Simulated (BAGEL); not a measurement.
**SiHCl2O2 (SMILES [O][Si](O)(Cl)Cl) at UHF/STO-3G (density fitting with qzvpp-jkfit)**

What is the vertical doublet–quartet gap of SiHCl2O2 at UHF/STO-3G (density fitting with qzvpp-jkfit)? 

The calculation is run with BAGEL 1.2.2.

7 further runs of the same task are left out: 7 that didn't finish. Runs told in other sessions of the task aren't counted.

**1. The structure to begin with**

The species is SiHCl2O2 (6 atoms), meant as a doublet with charge 0. SMILES: `[O][Si](O)(Cl)Cl`. The shape is that of a PBE0-D4/def2-TZVP optimisation. This is one conformer, not always the lowest.

Bond lengths: O1–Si2 1.648 Å, Si2–O3 1.616 Å, Si2–Cl4 2.015 Å, Si2–Cl5 2.031 Å, O3–H6 0.960 Å. Angles: O1–Si2–O3 113.7°, O1–Si2–Cl4 113.2°, O1–Si2–Cl5 98.7°, O3–Si2–Cl4 105.7°, O3–Si2–Cl5 114.0°, Cl4–Si2–Cl5 111.7°, Si2–O3–H6 117.6°.

**2. The energy at UHF/STO-3G (density fitting with qzvpp-jkfit)**

The input, hf.json:

```json
{ "bagel": [

{
  "title": "molecule",
  "basis": "sto-3g",
  "df_basis": "qzvpp-jkfit",
  "angstrom": true,
  "geometry": [
    { "atom": "O", "xyz": [      -1.226100,       0.180900,       1.211600 ] },
    { "atom": "Si", "xyz": [      -0.270900,       0.041200,      -0.123700 ] },
    { "atom": "O", "xyz": [       1.051900,      -0.855800,       0.114900 ] },
    { "atom": "Cl", "xyz": [      -1.218400,      -0.789200,      -1.696000 ] },
    { "atom": "Cl", "xyz": [       0.111400,       2.012000,      -0.434200 ] },
    { "atom": "H", "xyz": [       1.594100,      -0.653200,       0.881200 ] }
  ]
},

{ "title": "uhf", "nopen": 1 },

{ "title": "print", "file": "orbitals.molden", "orbitals": true }

]}
```

On the command line:

```bash
BAGEL_NUM_THREADS=1 BAGEL hf.json > hf.out
```

Log:

```text
* using 1 threads per process

  ===============================================================
  ===============================================================

  *** Geometry ***

  { "atom" : "O", "xyz" : [     -2.316993,      0.341851,      2.289592 ] },
  { "atom" : "Si", "xyz" : [     -0.511927,      0.077857,     -0.233759 ] },
  { "atom" : "O", "xyz" : [      1.987803,     -1.617228,      0.217130 ] },
  { "atom" : "Cl", "xyz" : [     -2.302442,     -1.491372,     -3.204976 ] },
  { "atom" : "Cl", "xyz" : [      0.210515,      3.802129,     -0.820519 ] },
  { "atom" : "H", "xyz" : [      3.012412,     -1.234369,      1.665227 ] },

  Number of auxiliary basis functions:      556

  Since a DF basis is specified, we compute 2- and 3-index integrals:
    o Being stored without compression. Storage requirement is 0.006 GB

  Number of basis functions:       38
  Number of electrons      :       65

    * METHOD: MOLECULE                             0.22

  *** Open-shell HF ***

  === Nuclear Repulsion ===
   366.8584939860

      * DIIS with orbital gradients will be used.

  === UHF iteration (sto-3g) ===
      0      -1343.00657017          0.02807486           0.08
      1      -1343.13789138          0.00590356           0.08
      2      -1343.14478548          0.00152772           0.08
      3      -1343.14539778          0.00048119           0.08
      4      -1343.14554815          0.00017175           0.08
      5      -1343.14558096          0.00013323           0.08
      6      -1343.14561092          0.00009308           0.08
      7      -1343.14562125          0.00006962           0.09
      8      -1343.14562829          0.00006160           0.08
      9      -1343.14563294          0.00006049           0.08
     10      -1343.14564245          0.00005809           0.08
     11      -1343.14567477          0.00004537           0.08
     12      -1343.14570605          0.00003211           0.08
     13      -1343.14572261          0.00002346           0.08
     14      -1343.14575500          0.00001423           0.08
     15      -1343.14576138          0.00000784           0.08
     16      -1343.14576366          0.00000481           0.08
     17      -1343.14576397          0.00000246           0.09
     18      -1343.14576396          0.00000058           0.08
     19      -1343.14576398          0.00000023           0.08
     20      -1343.14576399          0.00000014           0.09
     21      -1343.14576399          0.00000011           0.08
     22      -1343.14576399          0.00000010           0.08
     23      -1343.14576399          0.00000009           0.08
     24      -1343.14576399          0.00000008           0.08
     25      -1343.14576399          0.00000006           0.08
     26      -1343.14576399          0.00000003           0.08
     27      -1343.14576399          0.00000002           0.08
     28      -1343.14576399          0.00000001           0.08
     29      -1343.14576399          0.00000000           0.08
    * SCF iteration converged.

    * S^2 (UHF) is 0.7545

    * Permanent dipole moment:
           (   -0.563657,     0.373055,    -0.931717) a.u.

    * METHOD: UHF                                  2.60

    * METHOD: PRINT                                0.00

  ===============================================================
```

Run time: 3 s. Hardware: 1 thread of Arm Neoverse V2, shared host.

**3. The quartet, same level**

The input, input.json:

```json
{ "bagel" : [

{
  "title" : "molecule",
  "basis" : "sto-3g",
  "df_basis" : "qzvpp-jkfit",
  "angstrom" : true,
  "geometry" : [
    { "atom" : "O", "xyz" : [      -1.226100,       0.180900,       1.211600 ] },
    { "atom" : "Si", "xyz" : [      -0.270900,       0.041200,      -0.123700 ] },
    { "atom" : "O", "xyz" : [       1.051900,      -0.855800,       0.114900 ] },
    { "atom" : "Cl", "xyz" : [      -1.218400,      -0.789200,      -1.696000 ] },
    { "atom" : "Cl", "xyz" : [       0.111400,       2.012000,      -0.434200 ] },
    { "atom" : "H", "xyz" : [       1.594100,      -0.653200,       0.881200 ] }
  ]
},

{
  "title" : "uhf",
  "nopen" : 3
},

{
  "title" : "print",
  "file" : "orbitals.molden",
  "orbitals" : true
}

]}
```

On the command line:

```bash
BAGEL_NUM_THREADS=1 BAGEL input.json > input.out
```

Log:

```text
* using 1 threads per process

  ===============================================================
  ===============================================================

  *** Geometry ***

  { "atom" : "O", "xyz" : [     -2.316993,      0.341851,      2.289592 ] },
  { "atom" : "Si", "xyz" : [     -0.511927,      0.077857,     -0.233759 ] },
  { "atom" : "O", "xyz" : [      1.987803,     -1.617228,      0.217130 ] },
  { "atom" : "Cl", "xyz" : [     -2.302442,     -1.491372,     -3.204976 ] },
  { "atom" : "Cl", "xyz" : [      0.210515,      3.802129,     -0.820519 ] },
  { "atom" : "H", "xyz" : [      3.012412,     -1.234369,      1.665227 ] },

  Number of auxiliary basis functions:      556

  Since a DF basis is specified, we compute 2- and 3-index integrals:
    o Being stored without compression. Storage requirement is 0.006 GB

  Number of basis functions:       38
  Number of electrons      :       65

    * METHOD: MOLECULE                             0.21

  *** Open-shell HF ***

  === Nuclear Repulsion ===
   366.8584939860

      * DIIS with orbital gradients will be used.

  === UHF iteration (sto-3g) ===
      0      -1342.69031150          0.02507000           0.08
      1      -1342.80741026          0.01103396           0.08
      2      -1342.83472625          0.00560956           0.08
      3      -1342.84272893          0.00204334           0.08
      4      -1342.84913370          0.00108721           0.08
      5      -1342.85082614          0.00067461           0.08
      6      -1342.85245554          0.00039378           0.08
      7      -1342.85287228          0.00027413           0.08
      8      -1342.85298883          0.00018667           0.08
      9      -1342.85303583          0.00013330           0.08
     10      -1342.85306610          0.00008611           0.08
     11      -1342.85308727          0.00004034           0.08
     12      -1342.85309255          0.00001584           0.08
     13      -1342.85309355          0.00000737           0.08
     14      -1342.85309381          0.00000241           0.08
     15      -1342.85309383          0.00000103           0.08
     16      -1342.85309384          0.00000066           0.08
     17      -1342.85309384          0.00000054           0.08
     18      -1342.85309384          0.00000039           0.08
     19      -1342.85309384          0.00000028           0.08
     20      -1342.85309384          0.00000019           0.08
     21      -1342.85309384          0.00000011           0.08
     22      -1342.85309384          0.00000005           0.08
     23      -1342.85309384          0.00000003           0.08
     24      -1342.85309384          0.00000002           0.08
     25      -1342.85309384          0.00000002           0.08
     26      -1342.85309384          0.00000001           0.08
     27      -1342.85309384          0.00000001           0.08
     28      -1342.85309384          0.00000001           0.08
    * SCF iteration converged.

    * S^2 (UHF) is 3.7647

    * Permanent dipole moment:
           (   -0.037369,     0.287165,    -2.520109) a.u.

    * METHOD: UHF                                  2.39

    * METHOD: PRINT                                0.00

  ===============================================================
```

Wall time 2.7 s (1 thread of Arm Neoverse V2, shared host).

**4. Summary of results**

Level: UHF/STO-3G (density fitting with qzvpp-jkfit).

```
                                        quantity           value
                           doublet: total energy  -1343.14576 Eh
                          doublet: dipole moment          2.93 D
                                   doublet: ⟨S²⟩           0.754
                           quartet: total energy  -1342.85309 Eh
                          quartet: dipole moment          6.45 D
                                   quartet: ⟨S²⟩           3.765
vertical energy of the quartet above the doublet        7.964 eV
```

What this shows: At this shape the quartet lies 7.96 eV (768 kJ/mol) above the doublet. In a minimal basis such a difference can be off by several eV, whatever the method.
